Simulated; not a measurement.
# KMnF3: the cost of one run

Method: DFT PBEsol, scalar-relativistic, plane waves, PAW.

1 further run of the same task is left out (it didn't finish).

### Step 1. The starting structure

It takes space group Imma (No. 74, orthorhombic). Conventional cell: a = 5.893 Å, b = 8.320 Å, c = 5.930 Å, α = 90.00°, β = 90.00°, γ = 90.00°. K (site symmetry mm2) is surrounded by 7 F at 2.70 to 2.96 Å. Mn (site symmetry 2/m) is surrounded by 6 F at 2.10 Å. F (site symmetry mm2) is surrounded by 2 Mn at 2.10 Å and 3 K at 2.70 to 2.96 Å. Around F (site symmetry 2) lie 2 Mn at 2.10 Å and 2 K at 2.80 Å.

Coordinates:

```cif
data_structure
_symmetry_space_group_name_H-M 'P 1'
_symmetry_Int_Tables_number 1
_cell_length_a 5.8975
_cell_length_b 5.8975
_cell_length_c 5.8975
_cell_angle_alpha 120.052
_cell_angle_beta 90.273
_cell_angle_gamma 119.634
_cell_volume 145.38
loop_
_atom_site_label
_atom_site_type_symbol
_atom_site_fract_x
_atom_site_fract_y
_atom_site_fract_z
_atom_site_occupancy
K1 K 0.74686 0.99686 0.75000 1
K2 K 0.25314 0.00314 0.25000 1
Mn1 Mn 0.00000 0.50000 0.50000 1
Mn2 Mn 0.50000 0.50000 0.00000 1
F1 F 0.79819 0.54819 0.25000 1
F2 F 0.20181 0.45181 0.75000 1
F3 F 0.27504 0.00000 0.77504 1
F4 F 0.72496 0.50000 0.72496 1
F5 F 0.72496 0.00000 0.22496 1
F6 F 0.27504 0.50000 0.27504 1
```

(A quick probe on a coarse mesh, which set the mesh and smearing, is not shown.)

### Step 3. Full relaxation

The input, input.yaml:

```yaml
crystal:
  lattice:
    - [-2.94640425, 4.16019194, 2.96504351]
    - [2.94640425, -4.16019194, 2.96504351]
    - [2.94640425, 4.16019194, -2.96504351]
  atoms:
    - { symbol: K, position: [0.74686052, 0.99686052, 0.75] }
    - { symbol: K, position: [0.25313948, 0.00313948, 0.25] }
    - { symbol: Mn, position: [0.0, 0.5, 0.5], spin: 4.57 }
    - { symbol: Mn, position: [0.5, 0.5, 0.0], spin: 4.57 }
    - { symbol: F, position: [0.7981939, 0.5481939, 0.25] }
    - { symbol: F, position: [0.2018061, 0.4518061, 0.75] }
    - { symbol: F, position: [0.27503845, 0.0, 0.77503845] }
    - { symbol: F, position: [0.72496155, 0.5, 0.72496155] }
    - { symbol: F, position: [0.72496155, 0.0, 0.22496155] }
    - { symbol: F, position: [0.27503845, 0.5, 0.27503845] }
basis:
  ecutwfc: 420
kpoints:
  mp_grid: { grid: [8, 8, 8] }
hamiltonian:
  xc: pbesol
scf:
  occupations: { method: gaussian, width: 0.02 }
output:
  forces: true
  stress: true
  eigenvalues: true
  populations: true
magnetization:
  spin_polarized: true
relax:
  adjacent_minimum: "off"
  f_tol: 0.01
  max_steps: 80
  cell: { stress_tol: 0.05 }
```

Started as:

```sh
$ dft run input.yaml --threads 1 --pin off --max-ram 2560MiB --backend cpu --events-out ev --progress --plain --runs-dir out
```

Q: Estimate wall time and peak memory on 1 thread of Arm Neoverse V2, shared host.

About 7.4 min, with a peak of 1.2 GiB.
